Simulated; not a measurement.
# GaAg2: a trial structure relaxed, part 4 of 4

Aim: relax GaAg2 from this start, CaCl2 type (Pnnm, No. 58), and see where it ends.

DFT PBE, scalar-relativistic, plane waves, PAW. Earlier steps stand in the parts before.

### Step 5. Changing settings: structure, spin_polarized true

File input.yaml:

```yaml
crystal:
  lattice:
    - [-2.193003761, 2.1892199423, 3.0968227161]
    - [2.193003761, -2.1892199423, 3.0968227161]
    - [2.193003761, 2.1892199423, -3.0968227161]
  atoms:
    - { symbol: Ga, position: [0.0, 0.0, 0.0], spin: 2.0 }
    - { symbol: Ag, position: [0.7502975373, 0.2502975373, 0.5], spin: 1.0 }
    - { symbol: Ag, position: [0.2497024627, 0.7497024627, 0.5], spin: 1.0 }
basis:
  ecutwfc: 420
kpoints:
  mp_grid: { grid: [16, 16, 16] }
hamiltonian:
  xc: pbe
scf:
  occupations: { method: gaussian, width: 0.1 }
output:
  forces: true
  eigenvalues: true
  stress: true
magnetization:
  spin_polarized: true
```

Run with:

```sh
$ dft run input.yaml --threads 1 --pin off --max-ram 2560MiB --backend cpu --events-out ev --progress --plain --runs-dir out
```

The log of the run, shortened:

```text
Warning: RAYON_NUM_THREADS=1 ignored (pool sized by the plan → 1); use --threads N
[...]
Pseudopotentials: kind: paw
Pseudopotential: Ga, paw, valence charge 13, recommended cutoff 420 eV (normal), Ga.paw
Pseudopotential: Ag, paw, valence charge 19, recommended cutoff 420 eV (normal), Ag.paw
Functional definition: PBE
[...]
Crystal: 3 atoms, lattice volume = 59.471 Å³
Basis set: ecut = 420 eV, 1211 PW (Γ), exchange–correlation on 60×60×60 points (8 copies of the dense FFT grid, shifted against one another)
[...]
WARN: the starting moments were not kept: the SCF closed with an absolute magnetisation of 1.7e-6 μB, where they sum to 4 μB in size (3 sites). That is at most 0.1 of that sum. Measured as dr2_m measures the in/out step, that magnetisation stands 2.2e-13 eV from none, at or under the [...]
Free energy (F): -18963.815542 eV
[...]
E sigma→0 (E₀):  -18963.812162 eV
Entropy (-TS):   -0.006761 eV (-2.254 meV/atom)
Fermi energy:    12.552893 eV
[...]
--- Forces (eV/Å), atoms counted from 1 ---
  atom   1  Ga     0.00000000    -0.00000000     0.00000000
  atom   2  Ag     0.00000000     0.00000000    -0.00053069
  atom   3  Ag    -0.00000000    -0.00000000     0.00053069
[...]
--- Stress (GPa, compression-positive) ---
       -0.014781      -0.000000      -0.000000
       -0.000000       0.005918       0.000000
       -0.000000       0.000000       0.002819
  P = ⅓ Tr σ = -0.0020 GPa (-0.020 kbar)
--- Band table (eV; the first three rows and the last of 1242) ---
[...]
```

Wall time 2.9 min (1 thread of Arm Neoverse V2, shared host); peak memory 1.5 GiB.

```
    run     ending  energy change  pressure (GPa)  gap (eV)  force (eV/Å)  cycles     time
 step 4  converged              0             0.0      0.00          0.00       -    8 min
variant  converged   0.0 meV/atom             0.0      0.00          0.00      16  2.9 min
```


### Step 6. Results

The summary covers parts 1 to 4. Changes of volume or cell count from the first structure of part 1.

Formation energies count from the elements, computed with the same settings in runs not shown here.

```
                          quantity                                                                      value
               cell (conventional)  a = 6.196 Å, b = 6.196 Å, c = 6.196 Å, α = 90.00°, β = 90.00°, γ = 90.00°
                       space group                                                            Fm-3m (No. 225)
                            volume                                                              19.82 Å³/atom
                   gap on the mesh                                                               none (metal)
formation energy from the elements                                                             +0.103 eV/atom
```

**Reading.** The structure ended in another space group than at the start: Pnnm to Fm-3m. The formation energy of +0.10 eV/atom is positive, so the elements lie lower than this structure; another structure of the compound can lie lower.
